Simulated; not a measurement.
**In2B3: one candidate structure**

Aim: relax In2B3 from this start, Ga3Ni2 type (P-3m1, No. 164), and see where it ends.

Computed with an electronic-structure code (DFT PBE, scalar-relativistic, plane waves, PAW, unless a step's input says otherwise).

## Step 1: The system as given

It takes space group P-3m1 (No. 164, trigonal). Conventional cell: a = 3.965 Å, b = 3.965 Å, c = 4.787 Å, α = 90.00°, β = 90.00°, γ = 120.00°. Around In (site symmetry 3m) lie 8 B at 2.33 to 2.55 Å and 3 In at 2.64 Å. Around B (site symmetry -3m) lie 6 In at 2.38 Å. B (site symmetry 3m) has 5 In at 2.33 to 2.55 Å as nearest neighbours.

Structure file:

```
In B
1.0
     3.96469    0.00000    0.00000
    -1.98234    3.43352    0.00000
     0.00000    0.00000    4.78700
In B
2 3
Cartesian
  0.0000 2.2890 0.6606
  1.9823 1.1445 4.1264
  0.0000 0.0000 0.0000
  0.0000 2.2890 2.9919
  1.9823 1.1445 1.7951
```

## Step 2: A first look at the start

input.yaml reads:

```yaml
crystal:
  lattice:
    - [3.9646899485, 0.0, 0.0]
    - [-1.9823449743, 3.4335222135, 0.0]
    - [0.0, 0.0, 4.7869974887]
  atoms:
    - { symbol: In, position: [0.3333333333, 0.6666666667, 0.138] }
    - { symbol: In, position: [0.6666666667, 0.3333333333, 0.862] }
    - { symbol: B, position: [0.0, 0.0, 0.0] }
    - { symbol: B, position: [0.3333333333, 0.6666666667, 0.625] }
    - { symbol: B, position: [0.6666666667, 0.3333333333, 0.375] }
basis:
  ecutwfc: 420
kpoints:
  mp_grid: { grid: [6, 6, 4] }
hamiltonian:
  xc: pbe
scf:
  occupations: { method: gaussian, width: 0.1 }
  lower_state_search: "off"
output:
  forces: true
  stress: true
  eigenvalues: true
```

On the command line:

```
$ dft run input.yaml --threads 1 --pin off --max-ram 2560MiB --backend cpu --events-out ev --progress --plain --runs-dir out
```

What it wrote, cut to the lines that bear on the results:

```text
Warning: RAYON_NUM_THREADS=1 ignored (pool sized by the plan → 1); use --threads N
[...]
Pseudopotentials: kind: paw
Pseudopotential: In, paw, valence charge 13, recommended cutoff 420 eV (normal), In.paw
Pseudopotential: B, paw, valence charge 3, recommended cutoff 420 eV (normal), B.paw
Functional definition: PBE
[...]
Crystal: 5 atoms, lattice volume = 65.165 Å³
Basis set: ecut = 420 eV, 1287 PW (Γ), exchange–correlation on 54×54×64 points (8 copies of the dense FFT grid, shifted against one another)
Bands: 23, of which v1, the nominal top of the filled ones, is band 18 counted from 1 (17 counted from 0)
Symmetry: 12 space group operations
Space group: P-3m1 (ITA 164), of the structure as read, at distance tolerance 4.0e-5 Å
[...]
SCF converged after 7 iterations
Free energy (F): -11652.608809 eV
[...]
E sigma→0 (E₀):  -11652.599033 eV
Entropy (-TS):   -0.019551 eV (-3.910 meV/atom)
Fermi energy:    12.088658 eV
[...]
--- Forces (eV/Å), atoms counted from 1 ---
  atom   1  In     0.00000000     0.00000000     4.08059603
  atom   2  In    -0.00000000    -0.00000000    -4.08059603
  atom   3  B      0.00000000    -0.00000000     0.00000000
  atom   4  B     -0.00000000    -0.00000000    -1.26417370
  atom   5  B      0.00000000     0.00000000     1.26417370
[...]
--- Stress (GPa, compression-positive) ---
       26.778261      -0.000000       0.000000
       -0.000000      26.778261       0.000000
        0.000000       0.000000      31.374421
  P = ⅓ Tr σ = 28.3103 GPa (283.103 kbar)
--- Band table (eV; the first three rows and the last of 24) ---
[... band rows left out ...]
[...]
```

Run time: 2.3 s. Hardware: 1 thread of Arm Neoverse V1, shared host; peak memory 0.32 GiB.

The probe gives pressure 28.3 GPa, largest force 4.08 eV/Å, gap on this mesh none (metal). Stress or forces are large, so a loose relaxation on a coarse mesh comes first.

[end of part 1 of 3]
